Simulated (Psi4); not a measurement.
# SnH3 (SMILES [SnH3]) at UM06-L/def2-TZVP (core potential)

Aim: the energy change on altering one bond length of SnH3 at UM06-L/def2-TZVP (core potential), from 2 runs. 

The calculation is run with Psi4 1.11.

1 further run of the same task is left out (set aside as unsound or not needed).

## 1. The molecule

SnH3 has 4 atoms, charge 0, and is taken as a doublet. SMILES: `[SnH3]`. Geometry: relaxed at PBE0-D4/def2-TZVP.

Bond lengths: Sn1–H2 1.715 Å, Sn1–H3 1.715 Å, Sn1–H4 1.715 Å. Angles: H2–Sn1–H3 109.6°, H2–Sn1–H4 109.6°, H3–Sn1–H4 109.6°.

## 2. The energy at UM06-L/def2-TZVP (core potential)

Contents of job.in:

```
memory 1600 mb

molecule {
  0 2
  Sn     0.280200    -0.211600    -0.271700
  H      1.055200     0.011000     1.241700
  H     -1.125000    -1.172200    -0.064000
  H     -0.154900     1.312500    -0.926300
  units angstrom
  symmetry c1
  no_reorient
  no_com
}

set reference uks
set puream true
set e_convergence 1e-09
set d_convergence 1e-08
set scf_type pk
set dft_radial_points 99
set dft_spherical_points 590
set maxiter 200

e_tot, wfn = energy("m06-l/def2-TZVP", return_wfn=True)
oeprop(wfn, "MAYER_INDICES", "QUADRUPOLE", "WIBERG_LOWDIN_INDICES")
```

On the command line:

```console
$ psi4 job.in job.out -n 1
```

job.out:

```text
[...]
    !!!  WARNING: ECP capability is in beta. Please check occupations closely.  !!!
[...]
  Running in c1 symmetry.
[...]
  Nuclear repulsion =   20.933398960836097
[...]
  Multiplicity = 2
[...]
  Nalpha       = 13
  Nbeta        = 12
[...]
    Number of basis functions: 68
[...]
 WARNING: Atomic UHF is not converging! Try casting from a smaller basis or call Rob at CCMST.
   -------------------------
[...]
   @UKS iter   1:  -216.01680694142942   -1.05598e+00   9.36604e-03 DIIS/ADIIS
[...]
   @UKS iter  12:  -216.19494738008157   -7.38964e-13   5.86508e-09 DIIS
[...]
   @S^2 Observed:                7.511008267E-01
[...]
    Orbital Energies [Eh]
    ---------------------
    Alpha Occupied:
       1A     -5.006204     2A     -3.362257     3A     -3.357193
       4A     -3.357193     5A     -0.965001     6A     -0.965001
       7A     -0.964893     8A     -0.960276     9A     -0.960275
      10A     -0.473339    11A     -0.304231    12A     -0.304226
      13A     -0.184272
    Alpha Virtual:
      14A      0.009525    15A      0.018625    16A      0.018628
      17A      0.107259    18A      0.107260    19A      0.119076
      20A      0.139916    21A      0.148500    22A      0.148501
      23A      0.265398    24A      0.292198    25A      0.292199
[...]
  @UKS Final Energy:  -216.19494738008157
   => Energetics <=
    Nuclear Repulsion Energy =             20.9333989608360973
    One-Electron Energy =                -419.7299532460594946
    Two-Electron Energy =                 201.9071945568631179
    DFT Exchange-Correlation Energy =     -19.3055876517212930
    Empirical Dispersion Energy =           0.0000000000000000
    VV10 Nonlocal Energy =                  0.0000000000000000
    Total Energy =                       -216.1949473800815724
[...]
 Multipole Moments:
 ------------------------------------------------------------------------------------
     Multipole            Electronic (a.u.)      Nuclear  (a.u.)        Total (a.u.)
 ------------------------------------------------------------------------------------
 L = 1.  Multiply by 2.5417464519 to convert [e a0] to [Debye]
 Dipole X            :        -11.1512700           11.2244063            0.0731363
 Dipole Y            :          8.4571004           -8.5111375           -0.0540371
 Dipole Z            :         10.7473513          -10.8205718           -0.0732205
 Magnitude           :                                                    0.1167483
 L = 2.  Multiply by 1.3450342976 to convert [e a0^2] to [Debye ang]
 Quadrupole XX       :        -35.3907139           14.7496795          -20.6410344
 Quadrupole XY       :          0.4320947           -0.6333680           -0.2012732
[...]
```

Run time: 14 s. Hardware: 1 thread of Intel Xeon 6975P-C (Granite Rapids), shared host; peak memory 0.77 GiB.

## 3. The distorted shape: energy and gradient at UM06-L/def2-TZVP (core potential)

Contents of calc.py:

```python
import psi4

psi4.set_memory(1600000000)
psi4.set_num_threads(1)
psi4.core.set_output_file('run.log', False)

molecule = psi4.geometry("""
0 2
Sn     0.163962    -0.244987    -0.498688
H      1.055200     0.011000     1.241700
H     -1.241238    -1.205587    -0.290988
H     -0.271138     1.279113    -1.153288
symmetry c1
""")

options = {'basis': 'def2-TZVP', 'reference': 'uks', 'puream': True, 'e_convergence': 1e-09, 'd_convergence': 1e-08, 'scf_type': 'pk', 'dft_radial_points': 99, 'dft_spherical_points': 590, 'maxiter': 200}
psi4.set_options(options)

e, wfn = psi4.gradient('m06-l', return_wfn=True)
psi4.oeprop(wfn, 'WIBERG_LOWDIN_INDICES', 'MAYER_INDICES', 'MULLIKEN_CHARGES')
print('gradient / Eh bohr^-1')
print(e.np.round(6))
print(f'energy = {wfn.energy():.10f} Eh')
```

On the command line:

```console
$ python calc.py
```

run.log:

```text
[...]
    !!!  WARNING: ECP capability is in beta. Please check occupations closely.  !!!
[...]
  Running in c1 symmetry.
[...]
  Nuclear repulsion =   20.021184419292954
[...]
  Multiplicity = 2
[...]
  Nalpha       = 13
  Nbeta        = 12
[...]
    Number of basis functions: 68
[...]
 WARNING: Atomic UHF is not converging! Try casting from a smaller basis or call Rob at CCMST.
   -------------------------
[...]
   @UKS iter   1:  -215.99922584552465   -1.05385e+00   9.46639e-03 ADIIS/DIIS
[...]
   @UKS iter  13:  -216.18515388634327   -2.27374e-12   4.52912e-09 DIIS
[...]
   @S^2 Observed:                7.513830027E-01
[...]
    Orbital Energies [Eh]
    ---------------------
    Alpha Occupied:
       1A     -5.012951     2A     -3.368977     3A     -3.364371
       4A     -3.363270     5A     -0.971531     6A     -0.970762
       7A     -0.969883     8A     -0.966816     9A     -0.965585
      10A     -0.467082    11A     -0.308947    12A     -0.288884
      13A     -0.188581
    Alpha Virtual:
      14A     -0.025341    15A      0.012492    16A      0.017019
      17A      0.105937    18A      0.106221    19A      0.117838
      20A      0.140250    21A      0.147292    22A      0.147346
      23A      0.261048    24A      0.285234    25A      0.291022
[...]
  @UKS Final Energy:  -216.18515388634327
   => Energetics <=
    Nuclear Repulsion Energy =             20.0211844192929540
    One-Electron Energy =                -417.8300094708616257
    Two-Electron Energy =                 200.8901480058232210
    DFT Exchange-Correlation Energy =     -19.2664768405978357
    Empirical Dispersion Energy =           0.0000000000000000
    VV10 Nonlocal Energy =                  0.0000000000000000
    Total Energy =                       -216.1851538863432722
[...]
 Multipole Moments:
 ------------------------------------------------------------------------------------
     Multipole            Electronic (a.u.)      Nuclear  (a.u.)        Total (a.u.)
 ------------------------------------------------------------------------------------
 L = 1.  Multiply by 2.5417464519 to convert [e a0] to [Debye]
 Dipole X            :          1.3824647           -1.4258668           -0.0434021
 Dipole Y            :         -1.3077491            1.2311939           -0.0765552
 Dipole Z            :         -2.2126398            1.9433310           -0.2693088
 Magnitude           :                                                    0.2833225
[...]
  -Total Gradient:
     Atom            X                  Y                   Z
    ------   -----------------  -----------------  -----------------
       1       -0.024088013092    -0.001026215861    -0.030015569156
       2        0.017772920358     0.004004751662     0.031537762242
       3        0.004533954701     0.001870925284    -0.001954808042
       4        0.001879546533    -0.004901378065     0.000393952548
[...]
  Mulliken Charges: (a.u.)
   Center  Symbol    Alpha    Beta     Spin     Total
       1    SN    11.24816 10.45611  0.79206  0.29573
       2     H     0.59980  0.50996  0.08984 -0.10976
       3     H     0.57602  0.51697  0.05905 -0.09298
       4     H     0.57602  0.51696  0.05905 -0.09298
   Total alpha = 13.00000, Total beta = 12.00000, Total charge = -0.00000
  Mayer Bond Indices:
  Total Bond Index:
  Irrep: 1 Size: 4 x 4
[...]
```

Standard output:

```text
gradient / Eh bohr^-1
[[-0.024088 -0.001026 -0.030016]
 [ 0.017773  0.004005  0.031538]
 [ 0.004534  0.001871 -0.001955]
 [ 0.00188  -0.004901  0.000394]]
energy = -216.1851538863 Eh
```

Run time: 17 s. Hardware: 1 thread of Intel Xeon 6975P-C (Granite Rapids), shared host; peak memory 0.76 GiB.

## 4. Summary of results

At UM06-L/def2-TZVP (core potential):

| quantity | value |
| --- | --- |
| first shape: total energy | -216.19495 Eh |
| first shape: dipole moment | 0.30 D |
| first shape: HOMO energy (highest over α and β) | -5.01 eV |
| first shape: LUMO energy (lowest over α and β) | -4.00 eV |
| first shape: ⟨S²⟩ | 0.751 |
| distorted shape: total energy | -216.18515 Eh |
| distorted shape: dipole moment | 0.72 D |
| distorted shape: HOMO energy (highest over α and β) | -5.13 eV |
| distorted shape: LUMO energy (lowest over α and β) | -4.15 eV |
| distorted shape: ⟨S²⟩ | 0.751 |
| distorted shape: largest force on an atom | 1.980 eV/Å |
| energy change with the Sn1–H2 bond stretched from 1.715 to 1.972 Å | 0.266 eV |

With the Sn1–H2 bond stretched from 1.715 to 1.972 Å the energy rises by 0.27 eV (6.1 kcal/mol). The first shape isn't relaxed at this level, so the change isn't measured from a minimum. Mulliken charges (distorted shape) run from -0.11 on H2 to +0.30 on Sn1; they depend strongly on the basis.
